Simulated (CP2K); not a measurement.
# C2H5AlN2 (SMILES C#[C][Al]([NH2])[NH2]) at PM3, part 2 of 2

CP2K 2026.2. The steps go on from the part before.

## 3. The triplet, same level

mol.inp reads:

```
&GLOBAL
  PROJECT_NAME mol
  RUN_TYPE ENERGY
  PRINT_LEVEL MEDIUM
&END GLOBAL

&FORCE_EVAL
  METHOD QS
  &DFT
    MULTIPLICITY 3
    UKS T
    &QS
      METHOD PM3
      EPS_DEFAULT 1.0E-10
      &SE
        &COULOMB
          CUTOFF [angstrom] 50
          RC_RANGE [angstrom] 0
        &END COULOMB
        &EXCHANGE
          CUTOFF [angstrom] 50
          RC_RANGE [angstrom] 0
        &END EXCHANGE
      &END SE
    &END QS
    &POISSON
      PERIODIC NONE
      POISSON_SOLVER ANALYTIC
    &END POISSON
    # self-consistent field
    &SCF
      SCF_GUESS ATOMIC
      EPS_SCF 1.0E-07
      MAX_SCF 40
      &OT
        MINIMIZER CG
        PRECONDITIONER FULL_SINGLE_INVERSE
      &END OT
      &OUTER_SCF
        EPS_SCF 1.0E-07
        MAX_SCF 10
      &END OUTER_SCF
    &END SCF
    # extra output
    &PRINT
      &MOMENTS
        PERIODIC F
        REFERENCE COM
        MAX_MOMENT 1
      &END MOMENTS
      &MO_CUBES
        NLUMO 3
        NHOMO -1
        WRITE_CUBE F
      &END MO_CUBES
      &HIRSHFELD OFF
      &END HIRSHFELD
    &END PRINT
  &END DFT
  &SUBSYS
    # vacuum box
    &CELL
      ABC 21.9 20.3 18
      PERIODIC NONE
    &END CELL
    &COORD
      C      8.902600    11.675150     9.664150
      C      9.924800    11.147650     9.288650
      Al    11.536400    10.316050     8.696650
      N     11.518300     8.592950     8.323850
      N     12.993100    11.296950     8.540950
      H      8.001600    12.140050     9.995050
      H     12.298100     8.043250     8.004950
      H     10.695900     8.018850     8.407150
      H     13.020700    12.281150     8.749550
      H     13.898400    10.977450     8.240550
    &END COORD
  &END SUBSYS
&END FORCE_EVAL
```

Started as:

```sh
$ OMP_NUM_THREADS=1 cp2k.psmp -i mol.inp > mol.out 2>&1
```

Log:

```text
CP2K| version string:                                       CP2K version 2026.2
 CP2K| Input file name                                                   mol.inp

 GLOBAL| Basis set file name                                           BASIS_SET
 GLOBAL| Potential file name                                           POTENTIAL
 GLOBAL| Coordinate file name                                      __STD_INPUT__
 GLOBAL| Method name                                                        CP2K
 GLOBAL| Project name                                                        mol
 GLOBAL| Run type                                                         ENERGY
 GLOBAL| FFT library                                                       FFTW3
 GLOBAL| Diagonalization library                                       ScaLAPACK
 GLOBAL| Global print level                                               MEDIUM
 GLOBAL| Total number of message passing processes                             1
 GLOBAL| Number of threads for this process                                    1
 GLOBAL| CPU model name                                                  UNKNOWN

 CELL| Volume [angstrom^3]:                                          8002.260000
 CELL| Vector a [angstrom]:      21.900     0.000     0.000   |a| =    21.900000
 CELL| Vector b [angstrom]:       0.000    20.300     0.000   |b| =    20.300000
 CELL| Vector c [angstrom]:       0.000     0.000    18.000   |c| =    18.000000
 CELL| Angle (b,c), alpha [degree]:                                    90.000000
 CELL| Angle (a,c), beta  [degree]:                                    90.000000
 CELL| Angle (a,b), gamma [degree]:                                    90.000000
 CELL| Numerically orthorhombic:                                             YES
 CELL| Periodicity                                                          NONE

 GENERATE|  Preliminary Number of Bonds generated:                             0
 GENERATE|  Achieved consistency in connectivity generation.

                                   2008 - 2015

 SEMIEMPIRICAL|                             Coulomb Integral cutoff/taper values
 SEMIEMPIRICAL| Cutoff [a.u.]                                             94.486
 SEMIEMPIRICAL| Taper  [a.u.]                                             94.486
 SEMIEMPIRICAL| Range  [a.u.]                                              0.000

 SEMIEMPIRICAL|                            Exchange Integral cutoff/taper values
 SEMIEMPIRICAL| Cutoff [a.u.]                                             94.486
 SEMIEMPIRICAL| Taper  [a.u.]                                             94.486
 SEMIEMPIRICAL| Range  [a.u.]                                              0.000

 ATOMIC KIND INFORMATION

  1. Atomic kind: C                                     Number of atoms:       2

     Orbital Basis Set                                             Carbon_STO-6G

       Number of orbital shell sets:                                           2
       Number of orbital shells:                                               2
       Number of primitive Cartesian functions:                               12
       Number of Cartesian basis functions:                                    4
       Number of spherical basis functions:                                    4
       Norm type:                                                              2

     AE Potential information for                                         Carbon
       Gaussian exponent of the core charge distribution:               3.373250
       Electronic configuration (s p d ...):                       2   2   0   0

  2. Atomic kind: Al                                    Number of atoms:       1

     Orbital Basis Set                                          Aluminium_STO-6G

       Number of orbital shell sets:                                           2
       Number of orbital shells:                                               2
       Number of primitive Cartesian functions:                               12
       Number of Cartesian basis functions:                                    4
       Number of spherical basis functions:                                    4
       Norm type:                                                              2

     AE Potential information for                                      Aluminium
       Gaussian exponent of the core charge distribution:               1.436369
       Electronic configuration (s p d ...):                       2   1   0   0

  3. Atomic kind: N                                     Number of atoms:       2

     Orbital Basis Set                                           Nitrogen_STO-6G

       Number of orbital shell sets:                                           2
       Number of orbital shells:                                               2
       Number of primitive Cartesian functions:                               12
       Number of Cartesian basis functions:                                    4
       Number of spherical basis functions:                                    4
       Norm type:                                                              2

     AE Potential information for                                       Nitrogen
       Gaussian exponent of the core charge distribution:               3.555556
       Electronic configuration (s p d ...):                       2   3   0   0

  4. Atomic kind: H                                     Number of atoms:       5

     Orbital Basis Set                                           Hydrogen_STO-6G

       Number of orbital shell sets:                                           1
       Number of orbital shells:                                               1
       Number of primitive Cartesian functions:                                6
       Number of Cartesian basis functions:                                    1
       Number of spherical basis functions:                                    1
       Norm type:                                                              2

     AE Potential information for                                       Hydrogen
       Gaussian exponent of the core charge distribution:              12.500000
       Electronic configuration (s p d ...):                       1   0   0   0

 MOLECULE KIND INFORMATION

 All atoms are their own molecule, skipping detailed information

 TOTAL NUMBERS AND MAXIMUM NUMBERS

  Total number of            - Atomic kinds:                                   4
                             - Atoms:                                         10
                             - Shell sets:                                    15
                             - Shells:                                        15
                             - Primitive Cartesian functions:                 90
                             - Cartesian basis functions:                     25
                             - Spherical basis functions:                     25

  Maximum angular momentum of the orbital basis functions:                     1

 MODULE QUICKSTEP: ATOMIC COORDINATES IN ANGSTROM

   Atom Kind Element         X             Y             Z       Z(eff)     Mass
      1    1 C     6      8.902600     11.675150      9.664150   4.0000  12.0107
      2    1 C     6      9.924800     11.147650      9.288650   4.0000  12.0107
      3    2 Al   13     11.536400     10.316050      8.696650   3.0000  26.9815
[... 6 lines of this table left out ...]
     10    4 H     1     13.898400     10.977450      8.240550   1.0000   1.0079

 SCF PARAMETERS         Density guess:                                    ATOMIC
                        --------------------------------------------------------
                        max_scf:                                              40
                        max_scf_history:                                       0
                        max_diis:                                              4
                        --------------------------------------------------------
                        eps_scf:                                        1.00E-07
                        eps_scf_history:                                0.00E+00
                        eps_diis:                                       0.00E+00
                        eps_eigval:                                     1.00E-05
                        --------------------------------------------------------
                        level_shift [a.u.]:                             0.000000
                        --------------------------------------------------------
                        Outer loop SCF in use
                        No variables optimised in outer loop
                        eps_scf                                         1.00E-07
                        max_scf                                               10
                        No outer loop optimization
                        step_size                                       5.00E-01

 PW_GRID| Information for grid number                                          1
 PW_GRID| Cutoff [a.u.]                                                      1.0
 PW_GRID| spherical cutoff:                                                   NO
 PW_GRID|   Bounds   1            -10       9                Points:          20
 PW_GRID|   Bounds   2             -9       8                Points:          18
 PW_GRID|   Bounds   3             -7       7                Points:          15
 PW_GRID| Volume element (a.u.^3)   10.00         Volume (a.u.^3)     54001.9279
 PW_GRID| Grid span                                                    FULLSPACE

 POISSON| Solver                                                        ANALYTIC
 POISSON| Periodicity                                                       NONE

 Extrapolation method: initial_guess

 Spin 1

 Number of electrons:                                                         14
 Number of occupied orbitals:                                                 14
 Number of molecular orbitals:                                                14

 Spin 2

 Number of electrons:                                                         12
 Number of occupied orbitals:                                                 12
 Number of molecular orbitals:                                                12

 Number of orbital functions:                                                 25
 Number of independent orbital functions:                                     25

 SCF WAVEFUNCTION OPTIMIZATION

  ----------------------------------- OT ---------------------------------------
  Minimizer      : CG                  : conjugate gradient
  Preconditioner : FULL_SINGLE_INVERSE : inversion of
                                         H + eS - 2*(Sc)(c^T*H*c+const)(Sc)^T
  Precond_solver : DEFAULT
  Line search    : 2PNT                : 2 energies, one gradient
  stepsize       :    0.08000000                  energy_gap     :    0.08000000
  eps_taylor     :   0.10000E-15                  max_taylor     :             4
  ----------------------------------- OT ---------------------------------------

  Step     Update method      Time    Convergence         Total energy    Change
  ------------------------------------------------------------------------------
     1 OT CG       0.80E-01    0.0     0.13804821       -19.7164690455 -1.97E+01
     - OT LS       0.32E+00    0.0                      -20.6763111886
     2 OT CG       0.32E+00    0.0     0.11493284       -21.2552019184 -1.54E+00
[... 75 lines of this table left out ...]
    40 OT CG       0.40E+00    0.0     0.00265702       -25.2540134603 -1.09E-03

  Leaving inner SCF loop after reaching    40 steps.

  Core-core repulsion energy [eV]:                           1431.33570458854365
  Core Hamiltonian energy [eV]:                             -1044.88262887245924
  Two-electron integral energy [eV]:                        -2147.29945980779121
  Electronic energy [eV]:                                   -2118.53235877635507

  Total energy [eV]:                                         -687.19665418781142

  Atomic reference energy [eV]:                               689.28381642755028
  Heat of formation [kcal/mol]:                                48.13110847584899

  outer SCF iter =    1 RMS gradient =   0.27E-02 energy =        -25.2540134603

  ----------------------------------- OT ---------------------------------------
  Minimizer      : CG                  : conjugate gradient
  Preconditioner : FULL_SINGLE_INVERSE : inversion of
                                         H + eS - 2*(Sc)(c^T*H*c+const)(Sc)^T
  Precond_solver : DEFAULT
  Line search    : 2PNT                : 2 energies, one gradient
  stepsize       :    0.08000000                  energy_gap     :    0.08000000
  eps_taylor     :   0.10000E-15                  max_taylor     :             4
  ----------------------------------- OT ---------------------------------------

  Step     Update method      Time    Convergence         Total energy    Change
  ------------------------------------------------------------------------------
     1 OT CG       0.80E-01    0.0     0.00665421       -25.2546731050 -6.60E-04
     - OT LS       0.32E+00    0.0                      -25.2567970907
     2 OT CG       0.32E+00    0.0     0.00371702       -25.2610155557 -6.34E-03
[... 51 lines of this table left out ...]
    28 OT CG       0.52E+00    0.0     0.00000008       -25.2669766976 -3.18E-12

  *** SCF run converged in    28 steps ***

  Core-core repulsion energy [eV]:                           1431.33570458854365
  Core Hamiltonian energy [eV]:                             -1044.81891913115578
  Two-electron integral energy [eV]:                        -2148.13237454066802
  Electronic energy [eV]:                                   -2118.88510640148979

  Total energy [eV]:                                         -687.54940181294614

  Atomic reference energy [eV]:                               689.28381642755028
  Heat of formation [kcal/mol]:                                39.99655434934121

  outer SCF iter =    2 RMS gradient =   0.80E-07 energy =        -25.2669766976
  outer SCF loop converged in   2 iterations or  134 steps

 POPULATION ANALYSIS

 # Atom  Element  Kind  Atomic population (alpha,beta)   Net charge  Spin moment
      1     C        1           2.199776     2.092583    -0.292359     0.107193
      2     C        1           2.111672     2.230716    -0.342387    -0.119044
      3     Al       2           1.754559     1.371324    -0.125883     0.383236
[... 6 lines of this table left out ...]
     10     H        4           0.474186     0.500091     0.025723    -0.025906
 # Total charge and spin        14.000000    12.000000     0.000000

 SE_DIPOLE| Dipole type                                             non-periodic
 SE_DIPOLE| Moment [a.u.]          -2.02694455       1.04581768       0.74480323
 SE_DIPOLE| Moment [Debye]         -5.15197866       2.65820315       1.89310079
 SE_DIPOLE| Derivative [a.u.]       0.00000000       0.00000000       0.00000000

 *** WARNING in qs_scf_post_se.F:140 :: Printing of MO cube files not ***
 *** implemented for Semi-Empirical method.                           ***

 ENERGY| Total FORCE_EVAL ( QS ) energy [hartree]            -25.266976697595936

 MEMORY| Estimated peak process memory [MiB]                                 139

 -------------------------------------------------------------------------------
 ----                             MULTIGRID INFO                            ----
 -------------------------------------------------------------------------------
 total grid count     :          1806              cutoff [a.u.]            1.00

 -------------------------------------------------------------------------------
 -                                                                             -
 -                                T I M I N G                                  -
 -                                                                             -
 -------------------------------------------------------------------------------
 SUBROUTINE                       CALLS  ASD         SELF TIME        TOTAL TIME
                                MAXIMUM       AVERAGE  MAXIMUM  AVERAGE  MAXIMUM
 CP2K                                 1  1.0    0.002    0.002    1.045    1.045
 qs_energies                          1  2.0    0.000    0.000    1.039    1.039
 scf_env_do_scf                       1  3.0    0.000    0.000    1.036    1.036
 scf_env_do_scf_inner_loop          134  4.0    0.007    0.007    1.019    1.019
 qs_scf_new_mos                     134  5.0    0.001    0.001    0.911    0.911
 qs_scf_loop_do_ot                  134  6.0    0.001    0.001    0.910    0.910
 ot_scf_mini                        134  7.0    0.001    0.001    0.847    0.847
 dbcsr_multiply_generic            3707 10.0    0.049    0.049    0.766    0.766
 ot_mini                            134  8.0    0.001    0.001    0.426    0.426
 qs_ot_get_derivative               136  9.0    0.000    0.000    0.382    0.382
 make_m2s                          7414 11.0    0.024    0.024    0.328    0.328
 qs_ot_get_p                        272  8.0    0.001    0.001    0.306    0.306
 qs_ot_get_derivative_diag          104 10.0    0.001    0.001    0.220    0.220
 multiply_cannon                   3707 11.0    0.122    0.122    0.204    0.204
 make_images                       7414 12.0    0.063    0.063    0.175    0.175
 -------------------------------------------------------------------------------

 -------------------------------------------------------------------------------
```

It took 1.3 s on 1 thread of Arm Neoverse V2, shared host.

## 4. Results

This closing draws on all 2 parts.

Level: PM3.

| quantity | value |
| --- | --- |
| singlet: total energy | -25.30603 Eh |
| singlet: dipole moment | 2.48 D |
| singlet: HOMO energy | -8.78 eV |
| singlet: LUMO energy | -1.05 eV |
| singlet: HOMO–LUMO gap | 7.73 eV |
| singlet: heat of formation | 15.5 kcal/mol |
| triplet: total energy | -25.26698 Eh |
| triplet: dipole moment | 6.10 D |
| triplet: heat of formation | 40.0 kcal/mol |
| vertical energy of the triplet above the singlet | 1.063 eV |

In words: At this shape the triplet lies 1.06 eV (103 kJ/mol) above the singlet.
